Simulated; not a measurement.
# HfIr3: one candidate structure, part 2 of 3

Where does HfIr3 go from the start given, A15 type (Pm-3n, No. 223)?

DFT PBE, scalar-relativistic, plane waves, PAW. Earlier steps stand in the parts before.

### 3 Rough relaxation on the coarse mesh

Contents of input.yaml:

```yaml
crystal:
  lattice:
    - [4.9776697209, 0.0, 0.0]
    - [0.0, 4.9776697209, 0.0]
    - [0.0, 0.0, 4.9776697209]
  atoms:
    - { symbol: Hf, position: [0.0, 0.0, 0.0] }
    - { symbol: Hf, position: [0.5, 0.5, 0.5] }
    - { symbol: Ir, position: [0.0, 0.5, 0.25] }
    - { symbol: Ir, position: [0.0, 0.5, 0.75] }
    - { symbol: Ir, position: [0.25, 0.0, 0.5] }
    - { symbol: Ir, position: [0.75, 0.0, 0.5] }
    - { symbol: Ir, position: [0.5, 0.75, 0.0] }
    - { symbol: Ir, position: [0.5, 0.25, 0.0] }
basis:
  ecutwfc: 420
kpoints:
  mp_grid: { grid: [4, 4, 4] }
hamiltonian:
  xc: pbe
scf:
  occupations: { method: gaussian, width: 0.1 }
  lower_state_search: "off"
output:
  forces: true
  stress: true
  eigenvalues: true
relax:
  adjacent_minimum: "off"
  f_tol: 0.04
  max_steps: 70
  cell: { stress_tol: 0.4 }
```

Run with:

```sh
$ dft run input.yaml --threads 1 --pin off --max-ram 2560MiB --backend cpu --events-out ev --progress --plain --runs-dir out
```

What it wrote:

```text
Warning: RAYON_NUM_THREADS=1 ignored (pool sized by the plan → 1); use --threads N
Engine: dft, x86_64-unknown-linux-gnu
Pseudopotentials: kind: paw
Pseudopotential: Hf, paw, valence charge 26, recommended cutoff 420 eV (normal), Hf.paw
Pseudopotential: Ir, paw, valence charge 17, recommended cutoff 420 eV (normal), Ir.paw
Functional definition: PBE
  parameter kappa = 0.804
  parameter beta = 0.06672455060314922
  exchange = pbe_x(kappa = kappa, mu = beta*pi^2/3)
  correlation = pbe_c(beta = beta)
Crystal: 8 atoms, lattice volume = 123.333 Å³
Basis set: ecut = 420 eV, 2469 PW (Γ), exchange–correlation on 72×72×72 points (8 copies of the dense FFT grid, shifted against one another)
Bands: 93, of which v1, the nominal top of the filled ones, is band 77 counted from 1 (76 counted from 0)
Symmetry: 48 space group operations
Space group: Pm-3n (ITA 223), of the structure as read, at distance tolerance 5.0e-5 Å
k-points: 10 of 64
Non-local potential: Hf, projectors of the file, l = 0: 3, l = 1: 2, l = 2: 2, l = 3: 3
Non-local potential: Ir, projectors of the file, l = 0: 3, l = 1: 2, l = 2: 2, l = 3: 1
PAW form: soft (Blöchl's): semilocal exchange-correlation on the pseudo side does not see the compensation charge
PAW one-centre angular grid: Hf, 590 points (default); XC on 64 Gauss nodes
PAW one-centre angular grid: Ir, 590 points (default); XC on 64 Gauss nodes
Initial density: superposition of atomic densities (neutral atoms: chi_scale 0, normalization atom), corrected by the library's trained network
Initial wavefunctions: pseudopotential atomic-orbital guess
Functional: x = pbe(κ = 0.804, μ = 0.2195149727645171), c = pbe(β = 0.06672455060314922)
SCF iter   1: F=—  HF=-103055.479283 eV  |F-HF|=—  |Δ(HF+E_count)|=         —  Δρ=8.82e-3  dr2=6.08e-2  ethr=1.77e-3  ⟨swp⟩=5.0  Hψ=2761  notcnv=0  defer=7
preconditioner: auto → Kerker (q_TF=auto, 2.831 Å⁻¹)  [metal: Δε(μ)=0.032 eV  Ē_g=12.035 eV  σ=0.100 eV  W_gap=0.18  n_scr=56 (ndim 8)  ℏωp=33.8 eV  f_vac=0.000  D(μ)=13.00/eV (n_scr^D=170)]
SCF iter   2: F=—  HF=-103055.475060 eV  |F-HF|=—  |Δ(HF+E_count)|=   4.22e-3  Δρ=4.52e-3  dr2=2.12e-2  ethr=3.95e-5  ⟨swp⟩=1.7  Hψ=1117  notcnv=0  defer=29
SCF iter   3: F=—  HF=-103055.472025 eV  |F-HF|=—  |Δ(HF+E_count)|=   3.03e-3  Δρ=7.35e-4  dr2=1.00e-3  ethr=1.38e-5  ⟨swp⟩=2.0  Hψ=1112  notcnv=0  defer=29
SCF iter   4: F=—  HF=-103055.471867 eV  |F-HF|=—  |Δ(HF+E_count)|=   1.58e-4  Δρ=4.05e-4  dr2=1.39e-4  ethr=6.50e-7  ⟨swp⟩=2.1  Hψ=1591  notcnv=0  defer=29
SCF iter   5: F=—  HF=-103055.471706 eV  |F-HF|=—  |Δ(HF+E_count)|=   1.61e-4  Δρ=1.30e-4  dr2=2.05e-5  ethr=9.03e-8  ⟨swp⟩=2.1  Hψ=1447  notcnv=0  defer=29
SCF iter   6: F=—  HF=-103055.471687 eV  |F-HF|=—  |Δ(HF+E_count)|=   1.85e-5  Δρ=3.29e-5  dr2=7.92e-7  ethr=1.33e-8  ⟨swp⟩=2.1  Hψ=1335  notcnv=0  defer=29
SCF iter   7: F=-103055.471687 eV  HF=-103055.471687 eV  |F-HF|=2.11e-9  |Δ(HF+E_count)|=   5.35e-8  Δρ=5.52e-6  dr2=2.29e-8  ethr=6.49e-11  ⟨swp⟩=8.3  Hψ=3694  notcnv=0
SCF 1 converged in 7 iterations: F = -103055.471687 eV  dr2 = 2.29e-8
relax step   1: F+E_penalty+E_count = -103055.47168732 eV  Δ(F+E_penalty+E_count) = +0.000e0 eV  max|allowed force component| = 2.573e-17 eV/Å  Δτ_max = 0.0000 Å  P = +18.242 GPa  Ω = 123.333 Å³  (7 SCF iters, dr2 threshold 1.00e-7 eV, accepted)
Crystal: 8 atoms, lattice volume = 142.264 Å³
Basis set: ecut = 420 eV, 2801 PW (Γ), exchange–correlation on 72×72×72 points (8 copies of the dense FFT grid, shifted against one another)
Initial density: handed on by an earlier stage of this run
Initial wavefunctions: those handed on with the density
iter 1 solved again at ethr=1.83e-3 eV; its pass at ethr=3.10e-3 eV (dr2=2.82e0 eV) is discarded
SCF iter   1: F=—  HF=-103055.855018 eV  |F-HF|=—  |Δ(HF+E_count)|=         —  Δρ=2.90e-2  dr2=2.83e0  ethr=1.83e-3  ⟨swp⟩=1.6  Hψ=4298  notcnv=0
preconditioner: auto → Kerker (q_TF=auto, 2.765 Å⁻¹)  [metal: Δε(μ)=0.040 eV  Ē_g=11.241 eV  σ=0.100 eV  W_gap=0.22  n_scr=56 (ndim 8)  ℏωp=31.4 eV  f_vac=0.000  D(μ)=18.99/eV (n_scr^D=256)]
SCF iter   2: F=—  HF=-103055.527588 eV  |F-HF|=—  |Δ(HF+E_count)|=   3.27e-1  Δρ=1.63e-2  dr2=9.87e-1  ethr=1.83e-3  ⟨swp⟩=2.0  Hψ=1006  notcnv=0
SCF iter   3: F=—  HF=-103055.360845 eV  |F-HF|=—  |Δ(HF+E_count)|=   1.67e-1  Δρ=3.67e-3  dr2=3.64e-2  ethr=6.41e-4  ⟨swp⟩=2.0  Hψ=1678  notcnv=0
SCF iter   4: F=—  HF=-103055.333704 eV  |F-HF|=—  |Δ(HF+E_count)|=   2.71e-2  Δρ=2.20e-3  dr2=7.13e-3  ethr=2.36e-5  ⟨swp⟩=2.9  Hψ=1768  notcnv=0
SCF iter   5: F=—  HF=-103055.333740 eV  |F-HF|=—  |Δ(HF+E_count)|=   3.64e-5  Δρ=6.41e-4  dr2=5.30e-4  ethr=4.63e-6  ⟨swp⟩=2.0  Hψ=1628  notcnv=0
SCF iter   6: F=—  HF=-103055.333479 eV  |F-HF|=—  |Δ(HF+E_count)|=   2.61e-4  Δρ=9.76e-5  dr2=7.26e-6  ethr=3.44e-7  ⟨swp⟩=2.0  Hψ=1542  notcnv=0
SCF iter   7: F=—  HF=-103055.333486 eV  |F-HF|=—  |Δ(HF+E_count)|=   6.97e-6  Δρ=3.18e-5  dr2=1.95e-6  ethr=5.19e-10  ⟨swp⟩=8.9  Hψ=4732  notcnv=0
SCF iter   8: F=-103055.333485 eV  HF=-103055.333485 eV  |F-HF|=1.14e-7  |Δ(HF+E_count)|=   9.43e-7  Δρ=9.09e-6  dr2=8.29e-8  ethr=5.19e-10  ⟨swp⟩=4.1  Hψ=3158  notcnv=0
SCF 2 converged in 8 iterations: F = -103055.333485 eV  dr2 = 8.29e-8
relax step   2: F+E_penalty+E_count = -103055.33348462 eV  Δ(F+E_penalty+E_count) = +1.382e-1 eV  max|allowed force component| = 5.002e-17 eV/Å  Δτ_max = 0.0000 Å  P = -15.861 GPa  Ω = 142.264 Å³  energy of the carried Pulay correction = -9.300e-3 eV  (8 SCF iters, dr2 threshold 8.00e-7 eV, rejected (line search))
Crystal: 8 atoms, lattice volume = 132.337 Å³
Basis set: ecut = 420 eV, 2553 PW (Γ), exchange–correlation on 72×72×72 points (8 copies of the dense FFT grid, shifted against one another)
iter 1 solved again at ethr=3.96e-4 eV; its pass at ethr=3.10e-3 eV (dr2=6.10e-1 eV) is discarded
SCF iter   1: F=—  HF=-103056.016514 eV  |F-HF|=—  |Δ(HF+E_count)|=         —  Δρ=1.42e-2  dr2=6.11e-1  ethr=3.96e-4  ⟨swp⟩=2.0  Hψ=3701  notcnv=0
preconditioner: auto → Kerker (q_TF=auto, 2.798 Å⁻¹)  [metal: Δε(μ)=0.023 eV  Ē_g=11.760 eV  σ=0.100 eV  W_gap=0.13  n_scr=56 (ndim 8)  ℏωp=32.6 eV  f_vac=0.000  D(μ)=15.20/eV (n_scr^D=202)]
SCF iter   2: F=—  HF=-103055.946641 eV  |F-HF|=—  |Δ(HF+E_count)|=   6.99e-2  Δρ=8.12e-3  dr2=2.17e-1  ethr=3.96e-4  ⟨swp⟩=1.0  Hψ=930  notcnv=0
SCF iter   3: F=—  HF=-103055.907758 eV  |F-HF|=—  |Δ(HF+E_count)|=   3.89e-2  Δρ=1.63e-3  dr2=7.13e-3  ethr=1.41e-4  ⟨swp⟩=2.2  Hψ=1182  notcnv=0
SCF iter   4: F=—  HF=-103055.905101 eV  |F-HF|=—  |Δ(HF+E_count)|=   2.66e-3  Δρ=1.08e-3  dr2=1.38e-3  ethr=4.63e-6  ⟨swp⟩=2.0  Hψ=1591  notcnv=0
SCF iter   5: F=—  HF=-103055.904542 eV  |F-HF|=—  |Δ(HF+E_count)|=   5.59e-4  Δρ=3.14e-4  dr2=8.99e-5  ethr=8.93e-7  ⟨swp⟩=2.0  Hψ=1644  notcnv=0
SCF iter   6: F=—  HF=-103055.904555 eV  |F-HF|=—  |Δ(HF+E_count)|=   1.29e-5  Δρ=7.08e-5  dr2=5.81e-6  ethr=5.84e-8  ⟨swp⟩=1.8  Hψ=1018  notcnv=0
SCF iter   7: F=—  HF=-103055.904541 eV  |F-HF|=—  |Δ(HF+E_count)|=   1.35e-5  Δρ=1.34e-5  dr2=2.40e-7  ethr=3.77e-9  ⟨swp⟩=2.0  Hψ=1590  notcnv=0
SCF iter   8: F=—  HF=-103055.904541 eV  |F-HF|=—  |Δ(HF+E_count)|=   8.70e-8  Δρ=2.81e-6  dr2=9.55e-9  ethr=1.56e-10  ⟨swp⟩=2.0  Hψ=1525  notcnv=0
SCF iter   9: F=-103055.904541 eV  HF=-103055.904541 eV  |F-HF|=2.76e-10  |Δ(HF+E_count)|=   4.32e-9  Δρ=6.30e-7  dr2=6.14e-10  ethr=3.32e-12  ⟨swp⟩=4.1  Hψ=3298  notcnv=0
SCF 3 converged in 9 iterations: F = -103055.904541 eV  dr2 = 6.14e-10
relax step   3: F+E_penalty+E_count = -103055.90454127 eV  Δ(F+E_penalty+E_count) = -4.329e-1 eV  max|allowed force component| = 6.787e-17 eV/Å  Δτ_max = 0.0000 Å  P = -1.405 GPa  Ω = 132.337 Å³  energy of the carried Pulay correction = -4.594e-3 eV  (9 SCF iters, accepted)
Crystal: 8 atoms, lattice volume = 131.584 Å³
iter 1 solved again at ethr=2.33e-6 eV; its pass at ethr=3.10e-3 eV (dr2=3.59e-3 eV) is discarded
SCF iter   1: F=—  HF=-103055.909026 eV  |F-HF|=—  |Δ(HF+E_count)|=         —  Δρ=1.11e-3  dr2=3.77e-3  ethr=2.33e-6  ⟨swp⟩=2.0  Hψ=3399  notcnv=0
preconditioner: auto → Kerker (q_TF=auto, 2.801 Å⁻¹)  [metal: Δε(μ)=0.023 eV  Ē_g=11.713 eV  σ=0.100 eV  W_gap=0.13  n_scr=56 (ndim 8)  ℏωp=32.7 eV  f_vac=0.000  D(μ)=15.11/eV (n_scr^D=202)]
SCF iter   2: F=—  HF=-103055.908600 eV  |F-HF|=—  |Δ(HF+E_count)|=   4.26e-4  Δρ=6.39e-4  dr2=1.35e-3  ethr=2.33e-6  ⟨swp⟩=1.0  Hψ=930  notcnv=0
SCF iter   3: F=—  HF=-103055.908381 eV  |F-HF|=—  |Δ(HF+E_count)|=   2.20e-4  Δρ=1.76e-4  dr2=7.40e-5  ethr=8.74e-7  ⟨swp⟩=2.0  Hψ=1305  notcnv=0
SCF iter   4: F=—  HF=-103055.908322 eV  |F-HF|=—  |Δ(HF+E_count)|=   5.81e-5  Δρ=9.99e-5  dr2=1.69e-5  ethr=4.80e-8  ⟨swp⟩=2.0  Hψ=1532  notcnv=0
iter 5 did not close the SCF: its close was put off for the readings that it lacked (scf_convergence_deferred on its scf_iter line)
SCF iter   5: F=-103055.908320 eV  HF=-103055.908321 eV  |F-HF|=8.52e-7  |Δ(HF+E_count)|=   1.26e-6  Δρ=3.40e-5  dr2=7.44e-7  ethr=1.10e-8  ⟨swp⟩=2.0  Hψ=1643  notcnv=0
SCF iter   6: F=-103055.908321 eV  HF=-103055.908321 eV  |F-HF|=2.22e-7  |Δ(HF+E_count)|=   2.90e-7  Δρ=5.59e-6  dr2=4.24e-8  ethr=4.83e-10  ⟨swp⟩=2.8  Hψ=3546  notcnv=0
SCF 4 converged in 6 iterations: F = -103055.908321 eV  dr2 = 4.24e-8
relax step   4: F+E_penalty+E_count = -103055.90832070 eV  Δ(F+E_penalty+E_count) = -3.779e-3 eV  max|allowed force component| = 2.754e-17 eV/Å  Δτ_max = 0.0000 Å  P = -0.039 GPa  Ω = 131.584 Å³  energy of the carried Pulay correction = -4.223e-3 eV  (6 SCF iters, dr2 threshold 8.00e-7 eV, accepted)
Initial wavefunctions: pseudopotential atomic-orbital guess (no wavefunctions were taken with the density)
iter 1 solved again at ethr=4.80e-8 eV; its pass at ethr=3.10e-3 eV (dr2=7.40e-5 eV) is discarded
SCF iter   1: F=—  HF=-103055.911263 eV  |F-HF|=—  |Δ(HF+E_count)|=         —  Δρ=3.76e-4  dr2=7.93e-6  ethr=4.80e-8  ⟨swp⟩=3.0  Hψ=5329  notcnv=0
preconditioner: auto → Kerker (q_TF=auto, 2.801 Å⁻¹)  [metal: Δε(μ)=0.022 eV  Ē_g=11.707 eV  σ=0.100 eV  W_gap=0.12  n_scr=56 (ndim 8)  ℏωp=32.7 eV  f_vac=0.000  D(μ)=15.12/eV (n_scr^D=202)]
SCF iter   2: F=—  HF=-103055.911496 eV  |F-HF|=—  |Δ(HF+E_count)|=   2.33e-4  Δρ=1.94e-4  dr2=2.90e-6  ethr=5.15e-9  ⟨swp⟩=2.0  Hψ=1341  notcnv=0
SCF iter   3: F=—  HF=-103055.911561 eV  |F-HF|=—  |Δ(HF+E_count)|=   6.52e-5  Δρ=9.23e-5  dr2=5.94e-7  ethr=1.89e-9  ⟨swp⟩=2.0  Hψ=1125  notcnv=0
SCF iter   4: F=—  HF=-103055.911580 eV  |F-HF|=—  |Δ(HF+E_count)|=   1.89e-5  Δρ=3.93e-6  dr2=1.02e-8  ethr=3.86e-10  ⟨swp⟩=2.0  Hψ=1604  notcnv=0
iter 5 did not close the SCF: its close was put off for the readings that it lacked (scf_convergence_deferred on its scf_iter line)
SCF iter   5: F=-103055.911580 eV  HF=-103055.911580 eV  |F-HF|=9.75e-10  |Δ(HF+E_count)|=   1.86e-8  Δρ=6.70e-7  dr2=4.27e-10  ethr=6.60e-12  ⟨swp⟩=2.0  Hψ=1639  notcnv=0
SCF iter   6: F=-103055.911580 eV  HF=-103055.911580 eV  |F-HF|=2.91e-11  |Δ(HF+E_count)|=  2.91e-11  Δρ=1.46e-7  dr2=1.55e-11  ethr=1.00e-12  ⟨swp⟩=2.1  Hψ=2981  notcnv=0
SCF 5 converged in 6 iterations: F = -103055.911580 eV  dr2 = 1.55e-11
relax step   5: F+E_penalty+E_count = -103055.91158020 eV  Δ(F+E_penalty+E_count) = -3.259e-3 eV  max|allowed force component| = 2.602e-17 eV/Å  Δτ_max = 0.0000 Å  P = -0.067 GPa  Ω = 131.584 Å³  stress off target by 6.69e-2 GPa  SCF on the basis re-selected at this cell (its energy is not comparable with the rows above)  (6 SCF iters)
basis re-selected at this cell: Δ(F+E_penalty+E_count) = -3.259e-3 eV, ΔP = -0.028 GPa vs the last step (what re-selecting the basis moved, of the pressure what is left beyond the Pulay correction that the steps carried, after the strain that the cell walked since its last selection, with what the two solves' SCF thresholds leave and, on support functions, any second-order correction that the steps lacked; it is no measure of the basis error at this ecutwfc). This SCF's stress stands 6.69e-2 GPa from its target on what of the cell is left free (relax.cell.stress_tol is 4.00e-1 GPa) and its largest allowed force component is 2.60e-17 eV/Å (relax.f_tol is 4.00e-2 eV/Å): within both
SCF converged after 6 iterations
Free energy (F): -103055.911580 eV
Harris-Foulkes:  -103055.911580 eV  (|F-HF|=2.91e-11)
Internal energy: -103055.835984 eV  (E = F + TS)
E sigma→0 (E₀):  -103055.873782 eV
Entropy (-TS):   -0.075597 eV (-9.450 meV/atom)
Fermi energy:    22.757025 eV
--- Per-component energies (eV) ---
  E_band       = -480.104201
  E_kinetic    = 4584.838879
  E_local      = -16864.444320  (includes V_loc(G=0)·N_el)
  E_nonlocal   = -2046.113719
  E_hartree    = 7363.211151
  E_xc         = -2205.851086
  E_vxc        = -2329.930424  (∫ρ·V_xc dr)
  E_paw        = -69198.582421  (= ΣΔE_a)
  E_vpaw       = 1449.122467  (= ΣTr[D̂ρ^β])
  E_aug_tail   = 0.000369  (compensation charges beyond the density's cutoff)
  E_ewald      = -24688.894836
  E_smearing   = -0.075597  (= −TS)
  E_closure    = -0.000000  (closes the sum)
  Σ components = -103055.911580   (vs F -103055.911580, Δ=0.00e0)
--- Forces (eV/Å), atoms counted from 1 ---
  atom   1  Hf     0.00000000     0.00000000     0.00000000
  atom   2  Hf    -0.00000000    -0.00000000    -0.00000000
  atom   3  Ir    -0.00000000     0.00000000    -0.00000000
  atom   4  Ir     0.00000000    -0.00000000     0.00000000
  atom   5  Ir     0.00000000    -0.00000000     0.00000000
  atom   6  Ir     0.00000000     0.00000000    -0.00000000
  atom   7  Ir     0.00000000     0.00000000     0.00000000
  atom   8  Ir    -0.00000000     0.00000000    -0.00000000
  max |Σ_I F_I| component: 4.16e-17 eV/Å
--- Stress (GPa, compression-positive) ---
       -0.066933      -0.000000       0.000000
       -0.000000      -0.066933      -0.000000
        0.000000      -0.000000      -0.066933
  P = ⅓ Tr σ = -0.0669 GPa (-0.669 kbar)
--- Band table (eV; the first three rows and the last of 10) ---
  k-point 0: bands = ["-69.2268", "-69.2182", "-69.2182", "-69.1679", "-69.1679", "-69.1679", "-38.6730", "-38.6727", "-26.6034", "-26.6034", "-26.5536", "-26.1430", "-26.1430", "-26.1430", "-26.0252", "-26.0252", "-26.0252", "-26.0150", "-26.0150", "-26.0150", "-25.9813", "-25.9813", "-25.9813", "-25.7940", "-25.7940", "-25.7940", "-7.4071", "-7.4071", "-7.4071", "-7.4008", "-7.4008", "-7.4008", "11.3689", "11.3754", "11.3754", "11.3754", "11.3760", "11.3760", "11.3760", "11.3785", "11.3785", "11.3785", "11.3849", "11.3878", "11.3878", "11.3878", "13.5269", "16.2343", "16.2343", "17.6324", "17.6324", "17.6324", "17.6437", "17.9706", "18.8852", "18.9565", "18.9565", "18.9565", "18.9975", "18.9975", "18.9975", "19.5271", "19.5271", "20.1254", "20.1254", "20.1254", "21.0634", "21.0634", "21.7042", "21.7042", "21.7042", "22.4729", "22.4729", "22.4729", "22.4889", "22.4889", "22.4889", "22.5378", "22.5378", "25.0982", "25.0982", "25.2600", "25.2600", "25.2600", "25.8898", "25.8898", "25.8898", "26.1071", "26.1071", "26.1071", "28.0884", "30.6760", "30.6760"]
  k-point 1: bands = ["-69.2244", "-69.2191", "-69.2120", "-69.1757", "-69.1679", "-69.1679", "-38.6731", "-38.6729", "-26.6000", "-26.5810", "-26.4703", "-26.1391", "-26.1391", "-26.1234", "-26.0407", "-26.0388", "-26.0388", "-26.0101", "-25.9998", "-25.9998", "-25.9869", "-25.9869", "-25.9862", "-25.9137", "-25.7941", "-25.7941", "-7.4116", "-7.4075", "-7.4053", "-7.4053", "-7.3999", "-7.3999", "11.3719", "11.3746", "11.3747", "11.3758", "11.3758", "11.3776", "11.3776", "11.3801", "11.3801", "11.3804", "11.3831", "11.3865", "11.3865", "11.3868", "14.0467", "16.0732", "16.6812", "17.1086", "17.7535", "17.7535", "17.8671", "18.3202", "18.3309", "18.5058", "18.5058", "18.9182", "19.0072", "19.1139", "19.1139", "19.3292", "19.9404", "19.9891", "20.6481", "20.6481", "21.0232", "21.3239", "21.3239", "21.5130", "21.5182", "22.0998", "22.1662", "22.1662", "22.2505", "22.6625", "22.7405", "22.7405", "22.8394", "23.9057", "24.3270", "24.3270", "24.7443", "25.5168", "25.9687", "26.1140", "26.2223", "26.2223", "27.3780", "27.3780", "28.4832", "29.2260", "30.1861"]
  k-point 2: bands = ["-69.2214", "-69.2214", "-69.1942", "-69.1942", "-69.1679", "-69.1679", "-38.6731", "-38.6731", "-26.5902", "-26.5902", "-26.1986", "-26.1986", "-26.1353", "-26.1353", "-26.0789", "-26.0789", "-26.0431", "-26.0431", "-26.0009", "-26.0009", "-25.9982", "-25.9982", "-25.9853", "-25.9853", "-25.7943", "-25.7943", "-7.4152", "-7.4152", "-7.4043", "-7.4043", "-7.3983", "-7.3983", "11.3734", "11.3734", "11.3759", "11.3759", "11.3781", "11.3781", "11.3794", "11.3794", "11.3833", "11.3833", "11.3835", "11.3835", "11.3843", "11.3843", "15.2865", "15.2865", "16.7969", "16.7969", "17.9749", "17.9749", "18.0093", "18.0093", "18.0333", "18.0333", "18.9848", "18.9848", "19.2359", "19.2359", "19.3961", "19.3961", "20.1651", "20.1651", "20.4904", "20.4904", "20.7291", "20.7291", "21.4416", "21.4416", "21.9905", "21.9905", "22.0630", "22.0630", "22.3194", "22.3194", "22.8501", "22.8501", "22.9300", "22.9300", "23.0629", "23.0629", "25.9383", "25.9383", "26.0682", "26.0682", "27.2925", "27.2925", "27.5752", "27.5752", "28.4076", "28.4076", "29.8501"]
  k-point 9: bands = ["-69.1946", "-69.1946", "-69.1946", "-69.1946", "-69.1946", "-69.1946", "-38.6737", "-38.6737", "-26.2065", "-26.2065", "-26.2065", "-26.2065", "-26.2065", "-26.2065", "-26.1058", "-26.1058", "-26.0328", "-26.0328", "-26.0328", "-26.0328", "-26.0328", "-26.0328", "-26.0074", "-26.0074", "-26.0074", "-26.0074", "-7.4092", "-7.4092", "-7.4092", "-7.4092", "-7.4092", "-7.4092", "11.3780", "11.3780", "11.3780", "11.3780", "11.3780", "11.3780", "11.3806", "11.3806", "11.3839", "11.3839", "11.3839", "11.3839", "11.3839", "11.3839", "17.4177", "17.4177", "17.4177", "17.4177", "17.4177", "17.4177", "18.2534", "18.2534", "19.0590", "19.0590", "19.0590", "19.0590", "19.2273", "19.2273", "19.2273", "19.2273", "19.2273", "19.2273", "19.8510", "19.8510", "19.8510", "19.8510", "19.8510", "19.8510", "21.7662", "21.7662", "21.7662", "21.7662", "21.7662", "21.7662", "23.2629", "23.2629", "23.2629", "23.2629", "23.2629", "23.2629", "24.4057", "24.4057", "26.9672", "26.9672", "26.9672", "26.9672", "27.7109", "27.7109", "27.7109", "27.7109", "27.7109"]
--- Relaxed structure (4 steps of the walk, 3 accepted, 1 SCFs on fresh bases) ---
  F+E_penalty+E_count = -103055.91158020 eV   max|allowed force component| = 2.602e-17 eV/Å   (the final SCF, on the basis selected at the relaxed cell)
  cell:  # Å, volume = 131.5842 Å³
    - [5.086291987282332, 1.925929944387236e-34, 1.2839532962581571e-33]
    - [-8.345696425678021e-34, 5.086291987282332, 0.0]
    - [1.2839532962581571e-33, 0.0, 5.086291987282332]
  atoms:
    - { symbol: Hf, position: [-5.025347439278367e-36, -3.652508163886534e-37, 1.2594855737539769e-37] }
    - { symbol: Hf, position: [0.5, 0.5, 0.5] }
    - { symbol: Ir, position: [7.972543681862649e-36, 0.5, 0.25] }
    - { symbol: Ir, position: [7.56950829826143e-36, 0.5, 0.7499999999999999] }
    - { symbol: Ir, position: [0.25, 4.408199508138904e-37, 0.5] }
    - { symbol: Ir, position: [0.7499999999999999, -1.1650241557224277e-35, 0.5] }
    - { symbol: Ir, position: [0.5, 0.7499999999999999, -7.556913442525378e-38] }
    - { symbol: Ir, position: [0.5, 0.25, 7.305016327772893e-37] }
```

Wall time 25 s (1 thread of Intel Xeon 6975P-C (Granite Rapids), shared host); peak memory 0.52 GiB.

Relaxation path:

| step | E - E(step 1) (eV/cell) | largest force component (eV/Å) | pressure (GPa) | volume (Å³) |
| --- | --- | --- | --- | --- |
| 1 | 0.0000 | 0.0000 | 18.24 | 123.33 |
| 2 | 0.1382 | 0.0000 | -15.86 | 142.26 |
| 3 | -0.4329 | 0.0000 | -1.41 | 132.34 |
| 4 | -0.4366 | 0.0000 | -0.04 | 131.58 |
| 5 | -0.4399 | 0.0000 | -0.07 | 131.58 |

Step 1 is the start. Step 5 repeats the geometry before it on a plane-wave basis chosen anew for that cell, so its energy need not be comparable with the rows above. Step 2 was tried and not accepted.

|  | before | after | change |
| --- | --- | --- | --- |
| a (Å) | 4.978 | 5.086 | +2.2 % |
| b (Å) | 4.978 | 5.086 | +2.2 % |
| c (Å) | 4.978 | 5.086 | +2.2 % |
| volume (Å³/atom) | 15.42 | 16.45 | +6.7 % |
| shortest distance (Å) | 2.489 | 2.543 | +2.2 % |
| space group (0.01 Å) | Pm-3n | Pm-3n | same |

The run keeps the 48 symmetry operations of the start, so it could not have lowered the symmetry.

[end of part 2 of 3]
